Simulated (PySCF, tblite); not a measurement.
# C₄H₁₀Ge₂OS: geometry, infrared bands and NMR shifts

Wanted: the infrared bands and NMR shifts of C₄H₁₀Ge₂OS (`C=C([S][GeH2][GeH3])C(C)=O`), by calculation.

Computed with tblite 0.8.0 and PySCF 2.14.0, with density-fitted response routines of our own, on a single molecule in the gas phase. Atoms are numbered from 0 throughout.

### 1 Starting geometry

18 atoms, charge 0, multiplicity 1; geometry from: force field or distance geometry start.

Bonds of the start (Å): C0–C1 1.34, C1–S2 1.79, S2–Ge3 2.21, Ge3–Ge4 2.39, C1–C5 1.49, C5–C6 1.49, C5–O7 1.27, C0–H8 1.08, C0–H9 1.07, Ge3–H10 1.56, Ge3–H11 1.55, Ge4–H12 1.55, Ge4–H13 1.55, Ge4–H14 1.55, C6–H15 1.12, C6–H16 1.11, C6–H17 1.10.

### 2 Optimising the geometry with GFN2-xTB

The job: settings as JSON, then the geometry in Å.

```
{"job": {"kind": "relax", "xc": "GFN2-xTB", "basis": "xTB"}, "charge": 0, "multiplicity": 1}
C      0.271500     1.955200     0.377600
C     -0.623900     1.035400    -0.011900
S     -0.392600     0.246500    -1.604600
Ge     0.814400    -1.409900    -0.785300
Ge     2.980600    -0.614300    -0.146300
C     -1.778900     0.669200     0.853600
C     -2.820400    -0.285500     0.375000
O     -1.880200     1.171000     2.014700
H      0.179800     2.465000     1.330400
H      1.089800     2.219900    -0.259000
H      0.109200    -2.020200     0.465300
H      0.971600    -2.520400    -1.855200
H      3.628300     0.098900    -1.357500
H      3.870600    -1.806100     0.287100
H      2.839800     0.398800     1.021900
H     -3.638200    -0.380500     1.140600
H     -2.370000    -1.287000     0.222400
H     -3.260300     0.070300    -0.573900
```

Launch:

```sh
$ OMP_NUM_THREADS=1 python probes_run.py task.json out
```

The driver reads the jobs from task.json and runs them one after another.

**Question.** This job is followed by: GFN2-xTB harmonic vibrations, gas phase; GIAO PBE0/pcSseg-1 NMR shielding, non-relativistic, gas phase. Predict these results of the whole session: strongest single infrared mode (GFN2-xTB); zero-point energy (GFN2-xTB); 13C shifts against TMS (PBE0/pcSseg-1); 1H shifts against TMS (PBE0/pcSseg-1, means over atoms taken as alike); 33S shifts against CS2 (PBE0/pcSseg-1); 73Ge shifts against GeMe4 (PBE0/pcSseg-1); 17O shifts against H2O (PBE0/pcSseg-1).

**Answer**, as computed:

| quantity | value |
| --- | --- |
| strongest single infrared mode (GFN2-xTB) | 616 cm⁻¹, 552 km/mol |
| zero-point energy (GFN2-xTB) | 72.1 kcal/mol |
| 13C shifts against TMS (PBE0/pcSseg-1) | 201.3, 148.6, 144.3, 32.7 ppm |
| 1H shifts against TMS (PBE0/pcSseg-1, means over atoms taken as alike) | 7.13, 6.13, 5.00, 3.30, 2.59 ppm |
| 33S shifts against CS2 (PBE0/pcSseg-1) | -117 ppm |
| 73Ge shifts against GeMe4 (PBE0/pcSseg-1) | -119, -339 ppm |
| 17O shifts against H2O (PBE0/pcSseg-1) | 649.0 ppm |

The optimisation took 93 steps and gained 0.359 eV; among the close pairs (by a distance rule), C5–O7 changed most, from 1.269 to 1.208 Å. All 48 modes are real, so the xTB geometry is a minimum. The strongest single mode, at 616 cm⁻¹, moves mainly H10. Unscaled tight-binding wavenumbers are off by several per cent, some by more. Its intensities can rank the bands wrongly. The most deshielded carbon is C5 (ketone carbonyl carbon), at 201.3 ppm: low-lying n→π* states of the double bond to the heteroatom give a large paramagnetic term (-261 ppm). At PBE0/pcSseg-1: Shielding is most anisotropic at O7 (span 1233 ppm, paramagnetic term -713 ppm). Spin-orbit coupling is left out, which matters for shieldings and couplings at and beside the heavy atoms.

Wall time with 18 atoms in the input: PBE0/pcSseg-1 NMR shielding in PySCF, 68 s, on one thread of Arm Neoverse V2. The hosts were shared with other jobs.
